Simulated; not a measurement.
# C₈H₅F₃ (triplet): energies up the ladder

An exercise on one series of results from a longer session: the logs are not shown, and one member is left open.

Computed with an electronic-structure code (the levels named in each step, unless a step's input says otherwise).

### The system as given

Bond lengths (14 of 16 bonds, heavy atoms first): F1–C2 1.352 Å, C2–F3 1.347 Å, C2–F4 1.366 Å, C2–C5 1.446 Å, C5–C6 1.349 Å, C6–C7 1.439 Å, C7–C8 1.368 Å, C8–C9 1.393 Å, C9–C10 1.393 Å, C6–C11 1.430 Å, C10–C11 1.370 Å, C7–H12 1.078 Å, C8–H13 1.081 Å, C9–H14 1.079 Å. Angles (14 of 25 angles, heavy atoms first): F1–C2–F3 105.8°, F1–C2–F4 105.2°, F1–C2–C5 112.9°, F3–C2–F4 105.3°, F3–C2–C5 113.0°, F4–C2–C5 113.9°, C2–C5–C6 142.6°, C5–C6–C7 122.4°, C5–C6–C11 120.6°, C7–C6–C11 117.0°, C6–C7–C8 120.3°, C7–C8–C9 121.4°, C8–C9–C10 119.5°, C9–C10–C11 120.7°.

As a file:

```xyz
16

F     2.4457   -0.7435    1.3194
C     1.8412   -0.4643    0.1430
F     2.8015    0.0473   -0.6514
F     1.5348   -1.6795   -0.3995
C     0.7029    0.4150    0.2902
C    -0.6279    0.4905    0.0797
C    -1.3798   -0.5919   -0.4979
C    -2.7306   -0.4725   -0.6817
C    -3.4119    0.6894   -0.3253
C    -2.7070    1.7554    0.2293
C    -1.3550    1.6708    0.4310
H    -0.8553   -1.4906   -0.7781
H    -3.2748   -1.3003   -1.1138
H    -4.4768    0.7626   -0.4797
H    -3.2325    2.6579    0.5043
H    -0.8045    2.4930    0.8596
```

Set-up of the first run:

File input.yaml:

```yaml
crystal:
  periodic: [false, false, false]
  atoms:
    - { symbol: F, position_ang: [2.44567, -0.74351, 1.31939] }
    - { symbol: C, position_ang: [1.84119, -0.46432, 0.14301] }
    - { symbol: F, position_ang: [2.80149, 0.04728, -0.65141] }
    - { symbol: F, position_ang: [1.53476, -1.67946, -0.3995] }
    - { symbol: C, position_ang: [0.70292, 0.41501, 0.29019] }
    - { symbol: C, position_ang: [-0.62789, 0.4905, 0.07968] }
    - { symbol: C, position_ang: [-1.37976, -0.5919, -0.49792] }
    - { symbol: C, position_ang: [-2.7306, -0.47251, -0.68167] }
    - { symbol: C, position_ang: [-3.4119, 0.68943, -0.32529] }
    - { symbol: C, position_ang: [-2.70698, 1.75543, 0.22933] }
    - { symbol: C, position_ang: [-1.355, 1.67076, 0.43101] }
    - { symbol: H, position_ang: [-0.85534, -1.49063, -0.77805] }
    - { symbol: H, position_ang: [-3.27476, -1.30035, -1.11376] }
    - { symbol: H, position_ang: [-4.47679, 0.7626, -0.47967] }
    - { symbol: H, position_ang: [-3.23245, 2.65793, 0.50435] }
    - { symbol: H, position_ang: [-0.80453, 2.493, 0.85958] }
magnetization:
  spin_polarized: true
  initial_magnetization: 2
basis:
  gaussian: { orbitals: def2-SVP }
hamiltonian:
  xc: pbe
  dispersion: d4
relax:
  f_tol: 0.03
  max_steps: 200
```

Command:

```bash
$ dft run input.yaml --threads 8 --pin off --max-ram 22528MiB --backend cpu --events-out ev --progress --plain --runs-dir out
```

Among the steps run: A rough first relaxation, PBE-D4/def2-SVP; Relaxation, PBE0-D4/def2-TZVP; Relaxation, PBE0-D4/def2-SVP; Frequencies, PBE0-D4/def2-SVP; Single point, PBE-D4/def2-TZVPP; Single point, r2SCAN-D4/def2-TZVPP; Single point, B3LYP-D4/def2-TZVPP; Single point, wB97M-V/def2-TZVPP; Single point, B2PLYP/def2-TZVPP; Single point, PBE0-D4/def2-TZVPP; Single point, LDA/def2-TZVPP; Single point, PBE0-D4/def2-SVP; Single point, PBE-D4/def2-SVP; The cation of multiplicity 2 at the same geometry, PBE0-D4/def2-TZVPP; The cation of multiplicity 2 at the same geometry, PBE-D4/def2-TZVPP; The cation of multiplicity 2 at the same geometry, r2SCAN-D4/def2-TZVPP; The cation of multiplicity 2 at the same geometry, B3LYP-D4/def2-TZVPP; The cation of multiplicity 2 at the same geometry, wB97M-V/def2-TZVPP; The cation of multiplicity 2 at the same geometry, B2PLYP/def2-TZVPP.

One table of the session follows, with a row left open; its other results are not shown here.

It belongs to the step «Vertical ionisation energy». 

```
               level  vertical ionisation energy (eV)  from B2PLYP/def2-TZVPP (eV)
  PBE0-D4/def2-TZVPP                                ?                            ?
   PBE-D4/def2-TZVPP                            7.838                       -0.020
r2SCAN-D4/def2-TZVPP                            8.041                       +0.183
 B3LYP-D4/def2-TZVPP                            8.002                       +0.145
  wB97M-V/def2-TZVPP                            8.015                       +0.157
   B2PLYP/def2-TZVPP                            7.858                       +0.000
```

Estimate the missing values for PBE0-D4/def2-TZVPP.

**Answer.** vertical ionisation energy (eV): 8.087; from B2PLYP/def2-TZVPP (eV): +0.230. In the column «vertical ionisation energy (eV)» it is the highest.

Limits of these values: Warnings in the runs' records: vibrations at or below zero.

Cost: 19 timed runs behind this (inputs of 16 atoms) took 2.3 s to 4.2 min of wall time each (median 16 s), on 8 threads of Arm Neoverse V2. Of these: PBE-D4/def2-SVP single point, 2.3 s; PBE0-D4/def2-SVP single point, 3.8 s; PBE0-D4/def2-TZVPP single point, 14 s; B2PLYP/def2-TZVPP single point, 25 s; wB97M-V/def2-TZVPP single point, 33 s; PBE0-D4/def2-SVP vibrational analysis, 4.2 min. The times give a sense of scale, and aren't a controlled comparison. The hosts were shared with other jobs. The program was a development build.
